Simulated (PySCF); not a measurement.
# CH5AlFGa (SMILES F[CH2][AlH][GaH2]) at HF/def2-TZVP (density fitting with def2-universal-jkfit)

Aim: the vertical ionisation energy of CH5AlFGa at HF/def2-TZVP (density fitting with def2-universal-jkfit), from 2 runs. The job is set up through a Python script.

The results are computed with PySCF 2.14.0.

2 further runs of the same task are left out: 2 set aside as unsound or not needed.

## 1. The system as given

CH5AlFGa: 9 atoms, total charge 0, spin state singlet. As SMILES, `F[CH2][AlH][GaH2]`. Geometry: a GFN2-xTB relaxation, a rough one for these elements and not checked as a minimum. This is one conformer, not always the lowest.

Bond lengths: F1–C2 1.459 Å, C2–Al3 2.063 Å, Al3–Ga4 2.485 Å, C2–H5 1.099 Å, C2–H6 1.099 Å, Al3–H7 1.554 Å, Ga4–H8 1.610 Å, Ga4–H9 1.610 Å. Some angles: F1–C2–Al3 90.4°, C2–Al3–Ga4 91.1°, F1–C2–H5 104.2°, F1–C2–H6 104.2°, Al3–C2–H5 122.6°, Al3–C2–H6 122.8°, C2–Al3–H7 121.5°, Ga4–Al3–H7 147.4°, Al3–Ga4–H8 125.7°, Al3–Ga4–H9 125.0°.

## 2. The energy at HF/def2-TZVP (density fitting with def2-universal-jkfit)

job.py

```python
from pyscf import gto, scf

mol = gto.M(
    atom=[
    ('F', (-0.826690, 0.675100, -0.503400)),
    ('C', (0.522430, 1.220410, -0.605640)),
    ('Al', (1.277010, -0.415200, 0.400640)),
    ('Ga', (-0.999150, -1.386260, 0.630570)),
    ('H', (0.446950, 2.215110, -0.145300)),
    ('H', (0.669810, 1.376790, -1.683170)),
    ('H', (2.796120, -0.558990, 0.692290)),
    ('H', (-1.796380, -2.194250, -0.511000)),
    ('H', (-2.090100, -0.932710, 1.725010)),
],
    spin=0,
    verbose=3,
    max_memory=1860,
    basis='def2-tzvp',
)

hf = scf.RHF(mol)
hf = hf.density_fit(auxbasis='def2-universal-jkfit')
hf.conv_tol = 1e-10
hf.kernel()
if not hf.converged:
    hf = hf.newton().run(hf.mo_coeff, hf.mo_occ)

e_tot = hf.e_tot
print('E(%s) = %.9f' % ('HF', e_tot))
```

The run is started by

```
$ OMP_NUM_THREADS=1 python job.py
```

What it wrote:

```text
converged SCF energy = -2305.39378561064
E(HF) = -2305.393785611
```

Run time: 5.7 s. Hardware: 1 thread of Arm Neoverse V1, shared host; peak memory 0.26 GiB.

## 3. The doublet cation

geometry.xyz

```xyz
9
CH5AlFGa
F     -0.826690     0.675100    -0.503400
C      0.522430     1.220410    -0.605640
Al     1.277010    -0.415200     0.400640
Ga    -0.999150    -1.386260     0.630570
H      0.446950     2.215110    -0.145300
H      0.669810     1.376790    -1.683170
H      2.796120    -0.558990     0.692290
H     -1.796380    -2.194250    -0.511000
H     -2.090100    -0.932710     1.725010
```

run.py

```python
from pyscf import gto, scf

molecule = gto.Mole()
molecule.atom = 'geometry.xyz'
molecule.charge = 1
molecule.max_memory = 1860
molecule.spin = 1
molecule.basis = 'def2-tzvp'
molecule.verbose = 3
molecule.build()

myscf = scf.UHF(molecule)
myscf = myscf.density_fit(auxbasis='def2-universal-jkfit')
myscf.conv_tol = 1e-10
myscf.kernel()
if not myscf.converged:
    myscf = myscf.newton().run(myscf.mo_coeff, myscf.mo_occ)

e_tot = myscf.e_tot
print('E(%s) = %.9f' % ('HF', e_tot))
```

The run is started by

```
$ OMP_NUM_THREADS=1 python run.py
```

What it wrote:

```text
converged SCF energy = -2305.08886302148  <S^2> = 0.76772586  2S+1 = 2.017648
E(HF) = -2305.088863021
```

Wall time 19 s (1 thread of Arm Neoverse V1, shared host); peak memory 0.29 GiB.

## 4. Outcome

Level: HF/def2-TZVP (density fitting with def2-universal-jkfit).

| quantity | value |
| --- | --- |
| singlet CH5AlFGa: total energy | -2305.39379 Eh |
| singlet CH5AlFGa: dipole moment | 3.22 D |
| singlet CH5AlFGa: HOMO energy | -9.27 eV |
| singlet CH5AlFGa: LUMO energy | 0.72 eV |
| singlet CH5AlFGa: HOMO–LUMO gap | 10.00 eV |
| doublet cation: total energy | -2305.08886 Eh |
| doublet cation: HOMO energy (highest over α and β) | -15.74 eV |
| doublet cation: LUMO energy (lowest over α and β) | -7.39 eV |
| doublet cation: ⟨S²⟩ | 0.768 |
| vertical ionisation energy (to the doublet cation) | 8.297 eV |

In words: The vertical ionisation energy comes to 8.30 eV (801 kJ/mol). −ε(HOMO) before ionisation, 9.27 eV, is 0.98 eV above this ionisation energy. Mulliken charges (doublet cation) run from -0.32 on F1 to +0.72 on Al3; they depend strongly on the basis.
